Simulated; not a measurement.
# KC4: what a guessed cell relaxes into

The task: take a trial cell of KC4 to zero force and stress.

Program: an electronic-structure code. Level of theory: DFT PBE, scalar-relativistic, plane waves, PAW. These are calculated values, not measurements.

### 1 The system as given

The structure is hexagonal, space group P6/mmm (No. 191). The conventional cell has a = 3.993 Å, b = 3.993 Å, c = 7.562 Å, α = 90.00°, β = 90.00°, γ = 120.00°. Around K (site symmetry -6m2) lie 3 K at 2.31 Å. Around C (site symmetry 2mm) lie 6 C at 2.00 to 2.15 Å. Around C (site symmetry 6mm) lie 1 C at 1.06 Å.

As a file:

```
K C
1.0
     3.99291    0.00000    0.00000
    -1.99646    3.45796    0.00000
     0.00000    0.00000    7.56221
K C
2 8
Direct
  0.33333 0.66667 0.00000
  0.66667 0.33333 0.00000
  0.50000 0.00000 0.67427
  0.00000 0.50000 0.67427
  0.50000 0.50000 0.67427
  0.50000 0.00000 0.32573
  0.00000 0.50000 0.32573
  0.50000 0.50000 0.32573
  0.00000 0.00000 0.42994
  0.00000 0.00000 0.57006
```

Recipe of the guess: random cell by space group and Wyckoff sites (P6/mmm, No. 191). Lengths come from tabulated atomic sizes and are only a guess.

### 2 Probe: one point on a coarse mesh

Input file input.yaml:

```yaml
crystal:
  lattice:
    - [3.99291381, 0.0, 0.0]
    - [-1.99645691, 3.4579648, 0.0]
    - [0.0, 0.0, 7.56220792]
  atoms:
    - { symbol: K, position: [0.33333333, 0.66666667, 0.0] }
    - { symbol: K, position: [0.66666667, 0.33333333, 0.0] }
    - { symbol: C, position: [0.5, 0.0, 0.6742722] }
    - { symbol: C, position: [0.0, 0.5, 0.6742722] }
    - { symbol: C, position: [0.5, 0.5, 0.6742722] }
    - { symbol: C, position: [0.5, 0.0, 0.3257278] }
    - { symbol: C, position: [0.0, 0.5, 0.3257278] }
    - { symbol: C, position: [0.5, 0.5, 0.3257278] }
    - { symbol: C, position: [0.0, 0.0, 0.42994356] }
    - { symbol: C, position: [0.0, 0.0, 0.57005644] }
basis:
  ecutwfc: 420
kpoints:
  mp_grid: { grid: [6, 6, 2] }
hamiltonian:
  xc: pbe
scf:
  occupations: { method: gaussian, width: 0.1 }
  lower_state_search: "off"
output:
  forces: true
  stress: true
  eigenvalues: true
```

Command:

```bash
dft run input.yaml --threads 1 --pin off --max-ram 2560MiB --backend cpu --events-out ev --progress --plain --runs-dir out
```

The log of the run:

```text
[... 35 lines left out ...]
SCF 1 converged in 10 iterations: F = -5044.403536 eV  dr2 = 3.39e-9
SCF converged after 10 iterations
Free energy (F): -5044.403536 eV
Harris-Foulkes:  -5044.403536 eV  (|F-HF|=9.75e-10)
Internal energy: -5044.370790 eV  (E = F + TS)
E sigma→0 (E₀):  -5044.387163 eV
Entropy (-TS):   -0.032746 eV (-3.275 meV/atom)
Fermi energy:    9.158012 eV
--- Per-component energies (eV) ---
  E_band       = -77.910869
  E_kinetic    = 1178.964197
  E_local      = -1546.922678  (includes V_loc(G=0)·N_el)
  E_nonlocal   = 257.108505
  E_hartree    = 464.366289
  E_xc         = -646.181793
  E_vxc        = -795.008851  (∫ρ·V_xc dr)
  E_paw        = -2349.467789  (= ΣΔE_a)
  E_vpaw       = -100.785275  (= ΣTr[D̂ρ^β])
  E_aug_tail   = 0.000021  (compensation charges beyond the density's cutoff)
  E_ewald      = -2402.237543
  E_smearing   = -0.032746  (= −TS)
  E_closure    = -0.000000  (closes the sum)
  Σ components = -5044.403536   (vs F -5044.403536, Δ=0.00e0)
--- Forces (eV/Å), atoms counted from 1 ---
  atom   1  K     -0.00000000    -0.00000000     0.00000000
  atom   2  K      0.00000000     0.00000000     0.00000000
  atom   3  C      0.00000000    -0.00000000    -0.04113414
  atom   4  C     -0.00000000    -0.00000000    -0.04113414
  atom   5  C      0.00000000     0.00000000    -0.04113414
  atom   6  C      0.00000000    -0.00000000     0.04113414
  atom   7  C     -0.00000000    -0.00000000     0.04113414
  atom   8  C      0.00000000    -0.00000000     0.04113414
  atom   9  C      0.00000000    -0.00000000   -33.28646992
  atom  10  C      0.00000000    -0.00000000    33.28646992
  max |Σ_I F_I| component: 9.25e-18 eV/Å
--- Stress (GPa, compression-positive) ---
        5.144239      -0.000000       0.000000
       -0.000000       5.144239       0.000000
        0.000000       0.000000      65.848560
  P = ⅓ Tr σ = 25.3790 GPa (253.790 kbar)
--- Band table (eV; the first three rows and the last of 14) ---
  k-point 0: bands = ["-24.2592", "-21.4454", "-8.7392", "-8.7392", "-8.5466", "-7.6374", "-5.0284", "-4.7747", "-4.7747", "-4.7152", "-4.0029", "1.8860", "1.8860", "2.0501", "2.7204", "3.1500", "3.1500", "3.9598", "3.9598", "4.1475", "4.8606", "4.8606", "5.5306", "7.4600", "8.0883", "9.7713", "9.7713", "9.9993", "9.9993", "10.6517", "11.0392", "11.0392", "14.9876", "14.9876", "15.9740"]
  k-point 1: bands = ["-24.2592", "-21.4454", "-8.7392", "-8.7392", "-8.7135", "-7.1904", "-5.4373", "-5.0296", "-4.7745", "-4.7745", "-3.5668", "1.8756", "1.8756", "2.2056", "2.5481", "3.0494", "3.0494", "4.1341", "4.1341", "4.8943", "4.8943", "4.9047", "4.9530", "7.4936", "7.5220", "9.2727", "9.2727", "9.7125", "9.7125", "10.8769", "12.0806", "12.0806", "14.8675", "14.8675", "15.4432"]
  k-point 2: bands = ["-24.1247", "-21.6590", "-8.8713", "-8.5202", "-8.3528", "-7.4836", "-5.1901", "-4.8892", "-4.5334", "-4.4949", "-4.1006", "0.0517", "1.1117", "1.1200", "2.0102", "3.0756", "3.3717", "4.2993", "4.3525", "5.4984", "5.7329", "6.2079", "6.8740", "7.1542", "9.0283", "9.1249", "9.1271", "10.6487", "10.7061", "10.7950", "10.8512", "11.1840", "13.6798", "14.3614", "15.3488"]
  k-point 13: bands = ["-23.0213", "-23.0213", "-9.5254", "-7.4025", "-6.4886", "-6.4886", "-6.3813", "-6.3813", "-3.5685", "-3.5685", "-3.4509", "-2.6465", "-2.6465", "-0.7493", "0.4312", "4.0356", "4.0356", "6.8548", "6.8548", "7.1155", "7.2789", "7.4554", "7.4554", "8.4296", "8.4296", "8.4496", "9.0625", "10.4260", "10.4260", "11.7287", "13.5266", "13.6181", "13.8673", "13.9669", "13.9669"]
```

It took 1.8 s on 1 thread of Intel Xeon 6975P-C (Granite Rapids), shared host; peak memory 0.37 GiB.

Read-out: pressure 25.4 GPa, largest force 33.29 eV/Å, gap on this mesh none (metal). A guess like this is first relaxed loosely on the coarse mesh.

### 3 Spin check on a coarse mesh

Input file input.yaml:

```yaml
crystal:
  lattice:
    - [3.99291381, 0.0, 0.0]
    - [-1.99645691, 3.4579648, 0.0]
    - [0.0, 0.0, 7.56220792]
  atoms:
    - { symbol: K, position: [0.33333333, 0.66666667, 0.0] }
    - { symbol: K, position: [0.66666667, 0.33333333, 0.0] }
    - { symbol: C, position: [0.5, 0.0, 0.6742722], spin: 1.0 }
    - { symbol: C, position: [0.0, 0.5, 0.6742722], spin: 1.0 }
    - { symbol: C, position: [0.5, 0.5, 0.6742722], spin: 1.0 }
    - { symbol: C, position: [0.5, 0.0, 0.3257278], spin: 1.0 }
    - { symbol: C, position: [0.0, 0.5, 0.3257278], spin: 1.0 }
    - { symbol: C, position: [0.5, 0.5, 0.3257278], spin: 1.0 }
    - { symbol: C, position: [0.0, 0.0, 0.42994356], spin: 1.0 }
    - { symbol: C, position: [0.0, 0.0, 0.57005644], spin: 1.0 }
basis:
  ecutwfc: 420
kpoints:
  mp_grid: { grid: [6, 6, 2] }
hamiltonian:
  xc: pbe
scf:
  occupations: { method: gaussian, width: 0.1 }
  lower_state_search: "off"
output:
  forces: true
  stress: true
  eigenvalues: true
  populations: true
magnetization:
  spin_polarized: true
```

Command:

```bash
dft run input.yaml --threads 1 --pin off --max-ram 2560MiB --backend cpu --events-out ev --progress --plain --runs-dir out
```

The log of the run, shortened:

```text
[...]
SCF converged after 18 iterations
Magnetization: -0.0000 μB (25.0000 up, 25.0000 down)
Absolute magnetization: 0.0000 μB (∫|ρ↑−ρ↓|, with the PAW one-centre terms)
Spin contamination: 0.0000 ħ² per cell (⟨S²⟩ above its minimum at these occupations)
[...]
Free energy (F): -5044.403536 eV
[...]
E sigma→0 (E₀):  -5044.387163 eV
Entropy (-TS):   -0.032746 eV (-3.275 meV/atom)
Fermi energy:    9.158005 eV
[...]
--- Löwdin populations: 10 sites ---
  site symbol       q [e]    m [muB]
     0      K      8.1245     0.0000
     1      K      8.1245     0.0000
     2      C      4.2146    -0.0000
     3      C      4.2146    -0.0000
     4      C      4.2146    -0.0000
     5      C      4.2146    -0.0000
     6      C      4.2146    -0.0000
     7      C      4.2146    -0.0000
     8      C      3.9068    -0.0000
     9      C      3.9068    -0.0000
  spilling = 0.012997 (of n_electrons = 50.000000)
```

Run time: 6.7 s. Hardware: 1 thread of Intel Xeon 6975P-C (Granite Rapids), shared host; peak memory 0.42 GiB.

Site by site:

```csv
atom,Löwdin electrons
K1,8.12
K2,8.12
C3,4.21
C4,4.21
C5,4.21
C6,4.21
C7,4.21
C8,4.21
C9,3.91
C10,3.91
```

The Löwdin counts miss 0.65 of the 50 electrons, which the atomic orbitals do not span, so they are no charges.

The same cell is solved with trial moments on C. The largest site moment that stays is 0.00 μB and the cell's total 0.00 μB. The workflow keeps spin only above 0.25 μB on a site, so the next run goes without spin.

(Continued in part 2 of 4.)
